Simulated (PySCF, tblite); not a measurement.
**C3H11NSeSi2: geometry, infrared bands and NMR shifts**

Aim: predict the infrared bands and NMR shifts of C3H11NSeSi2 (`C=N[SiH2][Se]CC[SiH3]`).

Programs: tblite 0.8.0 and PySCF 2.14.0, with density-fitted response routines of our own. Each step states its level of theory. These are calculated values for one molecule in the gas phase, unless marked as measured. Atoms are numbered from 0 throughout.

## 1. The starting structure

18 atoms, charge 0, multiplicity 1; geometry from: force field or distance geometry start.

Bonds of the start (Å): C0–N1 1.28, N1–Si2 1.79, Si2–Se3 2.28, Se3–C4 1.92, C4–C5 1.51, C5–Si6 1.85, C0–H7 1.09, C0–H8 1.09, Si2–H9 1.47, Si2–H10 1.49, C4–H11 1.11, C4–H12 1.12, C5–H13 1.11, C5–H14 1.12, Si6–H15 1.50, Si6–H16 1.49, Si6–H17 1.45.

## 2. Geometry optimisation with GFN2-xTB

The job: settings as JSON, then the geometry in Å.

```
{"job": {"kind": "relax", "xc": "GFN2-xTB", "basis": "xTB"}, "charge": 0, "multiplicity": 1}
C     -2.975400     1.921300    -0.602600
N     -3.553200     0.778400    -0.637200
Si    -2.571200    -0.641000    -0.155400
Se    -0.501400     0.001000     0.568400
C      0.761600    -1.254300    -0.150400
C      1.858400    -0.620600    -0.971300
Si     2.924300     0.584700    -0.065300
H     -3.591800     2.779700    -0.889200
H     -1.939400     2.068000    -0.305900
H     -3.254400    -1.464100     0.857200
H     -2.333800    -1.427400    -1.400300
H      0.201500    -1.965700    -0.798600
H      1.202300    -1.860900     0.682000
H      2.511600    -1.438900    -1.342100
H      1.378800    -0.089500    -1.838600
H      3.796700    -0.116000     0.928500
H      3.882800     1.133600    -1.058900
H      2.193900     1.618100     0.638700
```

On the command line:

```
$ OMP_NUM_THREADS=1 python probes_run.py task.json out
```

This one command runs all jobs of the session in turn.

Standard output:

```text
step      E/eV     max force
  0    -587.04912    2.215
  1    -587.22237    2.001
  2    -587.28121    0.851
  3    -587.30470    0.333
  4    -587.32421    0.284
  5    -587.33451    0.267
  6    -587.34718    0.285
  7    -587.35402    0.205
  8    -587.35949    0.181
  9    -587.36444    0.183
 10    -587.36937    0.163
 11    -587.37302    0.136
 12    -587.37516    0.125
 13    -587.37683    0.122
 14    -587.37918    0.134
 15    -587.38233    0.163
 16    -587.38554    0.173
 17    -587.38807    0.149
 18    -587.39008    0.094
 19    -587.39199    0.122
 20    -587.39414    0.127
 21    -587.39641    0.173
 22    -587.39853    0.167
 23    -587.40041    0.118
 24    -587.40197    0.117
 25    -587.40305    0.077
 26    -587.40376    0.058
 27    -587.40427    0.048
 28    -587.40471    0.048
 29    -587.40521    0.049
 30    -587.40581    0.072
 31    -587.40646    0.074
 32    -587.40711    0.079
 33    -587.40773    0.075
 34    -587.40835    0.073
 35    -587.40897    0.063
 36    -587.40956    0.061
 37    -587.41017    0.060
 38    -587.41087    0.061
 39    -587.41174    0.085
 40    -587.41268    0.084
 41    -587.41349    0.057
 42    -587.41414    0.052
 43    -587.41476    0.061
 44    -587.41534    0.077
 45    -587.41580    0.056
 46    -587.41617    0.060
 47    -587.41658    0.055
 48    -587.41713    0.070
 49    -587.41779    0.073
 50    -587.41831    0.034
 51    -587.41858    0.048
 52    -587.41878    0.046
 53    -587.41913    0.056
 54    -587.41944    0.046
 55    -587.41973    0.043
 56    -587.42000    0.046
 57    -587.42033    0.050
 58    -587.42071    0.052
 59    -587.42109    0.043
 60    -587.42147    0.050
 61    -587.42190    0.055
 62    -587.42239    0.066
 63    -587.42284    0.054
 64    -587.42311    0.042
 65    -587.42326    0.026
 66    -587.42336    0.025
 67    -587.42345    0.023
 68    -587.42355    0.025
 69    -587.42370    0.034
 70    -587.42396    0.047
 71    -587.42442    0.076
 72    -587.42508    0.084
 73    -587.42575    0.062
 74    -587.42622    0.036
 75    -587.42648    0.037
 76    -587.42682    0.044
 77    -587.42734    0.052
 78    -587.42813    0.055
 79    -587.42902    0.074
 80    -587.42991    0.102
 81    -587.43041    0.055
 82    -587.43087    0.062
 83    -587.43127    0.059
 84    -587.43233    0.058
 85    -587.43286    0.077
 86    -587.43388    0.112
 87    -587.43506    0.113
 88    -587.43710    0.102
 89    -587.43929    0.097
 90    -587.44153    0.100
 91    -587.44347    0.123
 92    -587.44555    0.132
 93    -587.44732    0.124
 94    -587.44879    0.115
 95    -587.45052    0.084
 96    -587.45166    0.063
 97    -587.45247    0.068
 98    -587.45377    0.094
 99    -587.45554    0.097
100    -587.45787    0.099
101    -587.45998    0.079
102    -587.46112    0.074
103    -587.46187    0.063
104    -587.46266    0.075
105    -587.46376    0.103
106    -587.46484    0.101
107    -587.46615    0.086
108    -587.46717    0.059
109    -587.46776    0.047
110    -587.46814    0.046
111    -587.46840    0.045
112    -587.46869    0.044
113    -587.46906    0.058
114    -587.46943    0.044
115    -587.46967    0.031
116    -587.46980    0.025
117    -587.46991    0.033
118    -587.47007    0.041
119    -587.47026    0.034
120    -587.47048    0.040
121    -587.47068    0.040
122    -587.47085    0.035
123    -587.47098    0.025
124    -587.47110    0.020
125    -587.47125    0.028
126    -587.47146    0.034
127    -587.47173    0.039
128    -587.47202    0.042
129    -587.47231    0.046
130    -587.47255    0.049
131    -587.47277    0.037
132    -587.47297    0.037
133    -587.47319    0.030
134    -587.47338    0.034
135    -587.47352    0.045
136    -587.47362    0.026
137    -587.47372    0.022
138    -587.47381    0.037
139    -587.47392    0.043
140    -587.47407    0.058
141    -587.47425    0.056
142    -587.47442    0.037
143    -587.47455    0.033
144    -587.47466    0.035
145    -587.47475    0.019
146    -587.47486    0.023
147    -587.47499    0.021
148    -587.47509    0.027
149    -587.47518    0.026
150    -587.47528    0.021
151    -587.47538    0.023
152    -587.47548    0.020
153    -587.47558    0.033
154    -587.47569    0.023
155    -587.47579    0.021
156    -587.47591    0.025
157    -587.47608    0.030
158    -587.47627    0.042
159    -587.47645    0.034
160    -587.47659    0.023
161    -587.47671    0.032
162    -587.47686    0.031
163    -587.47711    0.049
164    -587.47739    0.047
165    -587.47767    0.037
166    -587.47790    0.032
167    -587.47807    0.031
168    -587.47824    0.037
169    -587.47848    0.048
170    -587.47885    0.048
171    -587.47945    0.067
172    -587.48016    0.071
173    -587.48082    0.057
174    -587.48143    0.073
175    -587.48225    0.063
176    -587.48332    0.097
177    -587.48479    0.110
178    -587.48517    0.154
179    -587.48716    0.098
180    -587.48712    0.140
181    -587.48867    0.127
182    -587.48899    0.307
183    -587.49034    0.068
184    -587.49129    0.109
185    -587.49267    0.118
186    -587.49459    0.123
187    -587.49473    0.128
188    -587.49573    0.125
189    -587.49663    0.128
190    -587.49734    0.053
191    -587.49816    0.062
192    -587.49863    0.052
193    -587.49897    0.078
194    -587.49944    0.117
195    -587.50046    0.170
196    -587.50151    0.169
197    -587.50277    0.145
198    -587.50454    0.147
199    -587.50626    0.104
200    -587.50854    0.113
201    -587.50805    0.310
202    -587.51007    0.180
203    -587.51111    0.075
204    -587.51178    0.061
205    -587.51230    0.150
206    -587.51242    0.080
207    -587.51280    0.055
208    -587.51297    0.057
209    -587.51316    0.046
210    -587.51333    0.030
211    -587.51342    0.025
212    -587.51351    0.022
213    -587.51361    0.019
214    -587.51372    0.023
215    -587.51381    0.033
216    -587.51390    0.023
217    -587.51400    0.022
218    -587.51408    0.023
219    -587.51418    0.024
220    -587.51431    0.031
221    -587.51448    0.031
222    -587.51467    0.026
223    -587.51486    0.033
224    -587.51504    0.034
225    -587.51520    0.040
226    -587.51536    0.045
227    -587.51551    0.036
228    -587.51564    0.024
229    -587.51573    0.020
230    -587.51580    0.016
231    -587.51585    0.021
232    -587.51591    0.017
233    -587.51598    0.023
234    -587.51603    0.019
235    -587.51606    0.010
```

Hardware: 1 thread of Arm Neoverse N1, shared host.

The steps of the relaxation: (not every step is listed)

| step | energy from step 0 (eV) | largest force (eV/Å) |
| --- | --- | --- |
| 0 | 0.0000 | 2.2153 |
| 1 | -0.1732 | 2.0006 |
| 2 | -0.2321 | 0.8510 |
| 3 | -0.2556 | 0.3328 |
| 4 | -0.2751 | 0.2841 |
| 5 | -0.2854 | 0.2674 |
| 6 | -0.2981 | 0.2850 |
| 7 | -0.3049 | 0.2046 |
| 8 | -0.3104 | 0.1814 |
| 30 | -0.3567 | 0.0723 |
| 52 | -0.3697 | 0.0463 |
| 74 | -0.3771 | 0.0364 |
| 96 | -0.4025 | 0.0626 |
| 118 | -0.4209 | 0.0412 |
| 140 | -0.4249 | 0.0583 |
| 162 | -0.4277 | 0.0314 |
| 184 | -0.4422 | 0.1085 |
| 206 | -0.4633 | 0.0800 |
| 228 | -0.4665 | 0.0243 |
| 230 | -0.4667 | 0.0159 |
| 231 | -0.4667 | 0.0209 |
| 232 | -0.4668 | 0.0175 |
| 233 | -0.4669 | 0.0228 |
| 234 | -0.4669 | 0.0193 |
| 235 | -0.4669 | 0.0104 |

Close pairs (by a distance rule), those that changed most:

| bond | before (Å) | after (Å) | change (Å) |
| --- | --- | --- | --- |
| N1–Si2 | 1.792 | 1.725 | -0.067 |
| C5–Si6 | 1.847 | 1.908 | +0.062 |
| Se3–C4 | 1.920 | 1.969 | +0.049 |
| Si6–H15 | 1.497 | 1.463 | -0.034 |
| C0–N1 | 1.281 | 1.248 | -0.033 |
| C5–H14 | 1.124 | 1.092 | -0.032 |
| Si2–H10 | 1.491 | 1.460 | -0.032 |
| C4–H12 | 1.120 | 1.091 | -0.029 |

The next job starts from the end point, and lists it.

## 3. Infrared spectrum with GFN2-xTB

The job: settings as JSON, then the geometry in Å.

```
{"job": {"kind": "ir", "xc": "GFN2-xTB", "basis": "xTB"}, "charge": 0, "multiplicity": 1}
C     -3.322611     1.880605     0.056977
N     -3.009627     1.135980    -0.893939
Si    -1.669715     0.054274    -1.002427
Se    -0.440528     0.090435     0.936070
C      0.778094    -1.408282     0.555138
C      1.629603    -1.212446    -0.681325
Si     2.618404     0.419840    -0.684612
H     -4.194950     2.521499    -0.029326
H     -2.764904     1.936858     1.001056
H     -2.230395    -1.278888    -1.197858
H     -0.886427     0.540950    -2.134115
H      0.154603    -2.303626     0.486426
H      1.399882    -1.485970     1.448759
H      2.315401    -2.061409    -0.745357
H      0.996327    -1.259793    -1.570299
H      3.125807     0.665364     0.665212
H      3.727379     0.247446    -1.625382
H      1.764897     1.523480    -1.126173
```

Standard output:

```text
mode    cm-1     km/mol
  1      24.7      0.36
  2      47.0      0.06
  3      73.5      0.55
  4      91.8      2.57
  5     119.8      1.16
  6     135.4     15.86
  7     141.4      3.44
  8     215.2      0.09
  9     317.1      2.10
 10     325.4      0.15
 11     381.3     22.13
 12     388.7     48.62
 13     505.0     21.34
 14     518.6     30.78
 15     542.7     20.64
 16     555.2     60.20
 17     616.3     89.83
 18     666.8    259.25
 19     688.2     34.70
 20     736.8    249.86
 21     758.1     14.94
 22     778.9    367.35
 23     784.6    221.26
 24     794.7    173.53
 25     798.5    269.24
 26     871.6     22.82
 27    1005.4      6.32
 28    1059.2      9.19
 29    1083.7     12.96
 30    1143.1     36.63
 31    1148.6     30.16
 32    1249.5     35.06
 33    1289.1      3.55
 34    1438.3      4.95
 35    1446.2      0.75
 36    1479.0      1.54
 37    1756.9     99.25
 38    2259.6    488.48
 39    2263.3     98.32
 40    2270.3     98.14
 41    2277.0    405.06
 42    2279.4    224.15
 43    2833.8     67.79
 44    2931.8     32.96
 45    2947.9     53.28
 46    2968.5     12.57
 47    2971.2     43.35
 48    2993.6     45.11
```

Hardware: 1 thread of Arm Neoverse N1, shared host.

The strongest bands and the atoms that carry them (share of the mass-weighted mode):

| cm⁻¹ | km/mol | atoms |
| --- | --- | --- |
| 667 | 259.2 | H10 61 %, H9 25 % |
| 737 | 249.9 | H10 43 %, H9 42 % |
| 779 | 367.4 | H16 36 %, H15 31 %, H17 16 % |
| 785 | 221.3 | H15 30 %, H17 23 %, H13 12 %, C5 12 % |
| 798 | 269.2 | H17 22 %, H16 21 %, Si2 20 %, N1 14 % |
| 2260 | 488.5 | H16 85 % |
| 2277 | 405.1 | H10 59 %, H15 26 % |
| 2279 | 224.2 | H9 91 % |

## 4. Shielding tensors: PBE0/pcSseg-1

Settings changed since step 3:

```diff
@@ -1,2 +1,2 @@
-{"job": {"kind": "ir", "xc": "GFN2-xTB", "basis": "xTB"}, "charge": 0, "multiplicity": 1}
+{"job": {"kind": "nmr", "xc": "PBE0", "basis": "pcSseg-1"}, "charge": 0, "multiplicity": 1}
 C     -3.322611     1.880605     0.056977
```

With the program's defaults for keys left out, this is: GIAO PBE0/pcSseg-1 NMR shielding, non-relativistic, gas phase.

Standard output:

```text
coarse grid: 68008 points
cycle   1  E = -3155.1343122121  dE = -5.356e-01  |g| = 7.719e-01  |ddm| = 3.906e+00
cycle   2  E = -3155.0800357708  dE =  5.428e-02  |g| = 7.536e-01  |ddm| = 9.180e-01
cycle   3  E = -3155.1683342356  dE = -8.830e-02  |g| = 3.136e-01  |ddm| = 7.426e-01
cycle   4  E = -3155.1890592480  dE = -2.073e-02  |g| = 5.683e-02  |ddm| = 2.379e-01
cycle   5  E = -3155.1897024917  dE = -6.432e-04  |g| = 1.799e-02  |ddm| = 6.108e-02
cycle   6  E = -3155.1897867547  dE = -8.426e-05  |g| = 3.944e-03  |ddm| = 1.995e-02
cycle   7  E = -3155.1897904930  dE = -3.738e-06  |g| = 1.660e-03  |ddm| = 4.994e-03
final grid: 140640 points
cycle   8  E = -3155.1898681579  dE =  5.188e-07  |g| = 2.267e-03  |ddm| = 3.778e-03
cycle   9  E = -3155.1898667370  dE =  1.421e-06  |g| = 3.256e-03  |ddm| = 4.737e-03
cycle  10  E = -3155.1898694131  dE = -2.676e-06  |g| = 2.149e-04  |ddm| = 2.892e-03
cycle  11  E = -3155.1898694256  dE = -1.250e-08  |g| = 1.912e-05  |ddm| = 2.195e-04
cycle  12  E = -3155.1898694257  dE = -5.639e-11  |g| = 1.019e-05  |ddm| = 2.236e-05
converged SCF energy = -3155.1898694257

GIAO shielding tensors (ppm)
atom      isotropic    diamagn.    paramagn.     s11        s22        s33       span
  0 C       10.364     255.059    -244.695    -84.334    -11.320    126.746    211.081
  1 N     -141.216     331.643    -472.858   -542.172   -169.557    288.082    830.254
  2 Si     371.809     882.281    -510.472    323.526    382.277    409.624     86.098
  3 Se    2001.819    3006.030   -1004.211   1705.174   1848.588   2451.696    746.521
  4 C      157.730     248.905     -91.175    136.580    165.374    171.238     34.657
  5 C      171.885     252.846     -80.961    157.738    165.398    192.518     34.781
  6 Si     423.176     879.689    -456.513    389.266    420.941    459.322     70.056
  7 H       23.106      25.583      -2.478     21.666     23.237     24.414      2.749
  8 H       23.203      33.405     -10.202     20.504     21.482     27.624      7.121
  9 H       25.750      30.370      -4.620     22.193     23.628     31.429      9.236
 10 H       25.768      31.180      -5.412     21.380     25.358     30.566      9.186
 11 H       28.281      31.710      -3.428     20.922     27.649     36.273     15.351
 12 H       29.178      31.968      -2.790     22.782     27.828     36.924     14.142
 13 H       30.395      29.305       1.089     24.378     27.768     39.038     14.660
 14 H       30.644      32.659      -2.015     25.947     30.444     35.541      9.594
 15 H       28.009      29.690      -1.681     24.285     26.671     33.071      8.786
 16 H       27.943      28.751      -0.808     24.536     25.224     34.068      9.532
 17 H       27.341      29.854      -2.514     22.891     27.932     31.199      8.309
```

Wall time 95 s (1 thread of Arm Neoverse N1, shared host); peak memory 0.92 GiB.

Shifts follow as δ = σ(reference) − σ, with reference shieldings (ppm) from runs at the same level and on the same kind of geometry: 1H TMS 31.72, 13C TMS 186.9, 29Si TMS 349.2, 15N NH3 267.7, 77Se Me2Se 1758. The references are single molecules in the gas phase, so shifts against H2O, NH3, PH3, H3PO4 or CFCl3 are not on the usual liquid scales and can be off by tens of ppm. Atoms listed in one row are averaged.

| atoms | environment | σ (ppm) | δ (ppm) |
| --- | --- | --- | --- |
| C0 | C=N carbon | 10.4 | 176.6 |
| C4 | sp3 CH2 bonded to Se | 157.7 | 29.2 |
| C5 | sp3 CH2 bonded to Si | 171.9 | 15.0 |
| H7 | hydrogen on a C=N carbon | 23.11 | 8.61 |
| H8 | hydrogen on a C=N carbon | 23.20 | 8.51 |
| H9, H10 | hydrogen on a silicon bonded to N, Se | 25.76 | 5.96 |
| H15, H16, H17 | hydrogen on a silicon bonded to C | 27.76 | 3.95 |
| H11, H12 | hydrogen on an sp3 CH2 bonded to Se | 28.73 | 2.99 |
| H13, H14 | hydrogen on an sp3 CH2 bonded to Si | 30.52 | 1.20 |
| N1 | imine nitrogen | -141.2 | 408.9 |
| Si2 | silicon bonded to N, Se, 2 H | 371.8 | -22.7 |
| Si6 | silicon bonded to C, 3 H | 423.2 | -74.0 |
| Se3 | selenium bonded to C, Si | 2002 | -244 |

Charges from the same density, by scheme (e):

| atoms | Mulliken | IAO | Hirshfeld | ESP fit |
| --- | --- | --- | --- | --- |
| C0 | 0.04 | -0.07 | 0.03 | 0.28 |
| N1 | -0.54 | -0.51 | -0.23 | -0.55 |
| Si2 | 0.73 | 0.76 | 0.32 | 0.47 |
| Se3 | -0.42 | -0.17 | -0.05 | -0.27 |
| C4 | -0.27 | -0.34 | -0.07 | -0.29 |
| C5 | -0.52 | -0.53 | -0.16 | -0.04 |
| Si6 | 0.51 | 0.59 | 0.29 | 0.25 |

Mayer bond orders: C0–N1 1.95, N1–Si2 1.00, Si2–Se3 0.89, Se3–C4 1.01, C4–C5 1.02, C5–Si6 0.89.

Orbitals, density, ELF and potential are computed afterwards from the orbital file.

Frontier orbitals at PBE0/pcSseg-1, with the share of their density that lies nearest to each atom:

| orbital | energy (eV) | lies on |
| --- | --- | --- |
| HOMO | -6.61 | Se3 78 % |
| LUMO | -0.91 | C0 37 %; N1 33 %; H7, H8 about 10 % each |

ELF in a plane through or near 5 of the atoms.

Values, 10 rows by 14 columns:
```
0.00 0.00 0.00 0.00 0.00 0.00 0.00 0.00 0.00 0.00 0.00 0.00 0.00 0.00
0.00 0.00 0.00 0.00 0.01 0.03 0.12 0.00 0.00 0.00 0.00 0.00 0.00 0.00
0.00 0.00 0.00 0.90 0.72 0.73 1.00 0.07 0.00 0.00 0.00 0.00 0.00 0.00
0.00 0.00 0.06 1.00 0.99 0.55 0.99 0.01 0.02 0.09 0.27 0.06 0.01 0.00
0.00 0.00 0.00 0.47 0.46 0.65 0.07 0.11 0.40 0.59 0.73 0.17 0.16 0.00
0.00 0.00 0.00 0.04 0.71 0.26 0.44 0.30 0.83 0.85 0.77 0.08 0.00 0.00
0.00 0.00 0.00 0.61 1.00 0.46 0.09 0.09 0.76 0.30 0.22 0.05 0.00 0.00
0.00 0.00 0.00 0.00 0.18 0.02 0.26 0.01 0.93 0.67 0.00 0.00 0.00 0.00
0.00 0.00 0.00 0.00 0.00 0.00 0.02 0.00 0.06 0.01 0.00 0.00 0.00 0.00
0.00 0.00 0.00 0.00 0.00 0.00 0.00 0.00 0.00 0.00 0.00 0.00 0.00 0.00
```
The map spans 14.9 Å across and 9.7 Å up, centred on the molecule. Atoms in the plane (x, y in Å): N1 (3.2, 0.1), Si2 (1.6, -0.4), C5 (-2.0, -0.5), H13 (-2.9, -1.0), H16 (-3.4, 1.8).

On the surface of density 0.002 e/bohr³ the electrostatic potential runs from -1.35 V near N1 to 0.98 V near H14.

## 5. What came out

```
                                                              quantity                                   value
                             strongest single infrared mode (GFN2-xTB)                   2260 cm⁻¹, 488 km/mol
                                          zero-point energy (GFN2-xTB)                           78.6 kcal/mol
                                13C shifts against TMS (PBE0/pcSseg-1)                   176.6, 29.2, 15.0 ppm
1H shifts against TMS (PBE0/pcSseg-1, means over atoms taken as alike)  8.61, 8.51, 5.96, 3.95, 2.99, 1.20 ppm
                                15N shifts against NH3 (PBE0/pcSseg-1)                               408.9 ppm
                               29Si shifts against TMS (PBE0/pcSseg-1)                        -22.7, -74.0 ppm
                             77Se shifts against Me2Se (PBE0/pcSseg-1)                                -244 ppm
                                 surface potential, least and greatest                      -1.35 V and 0.98 V
```

Over 235 steps the energy fell by 0.467 eV; of the close pairs, N1–Si2 changed most, 1.792 to 1.725 Å. All 48 modes are real, so the xTB geometry is a minimum. Unscaled tight-binding wavenumbers are off by several per cent, some by more. Its intensities can rank the bands wrongly. At PBE0/pcSseg-1: Shielding is most anisotropic at N1 (span 830 ppm, paramagnetic term -473 ppm). At PBE0/pcSseg-1, counted by nearest atom on the grid, the HOMO lies on Se3 78 %, the LUMO on C0 37 %; N1 33 %. Spin-orbit coupling is left out, which matters for shieldings and couplings at and beside the heavy atoms.
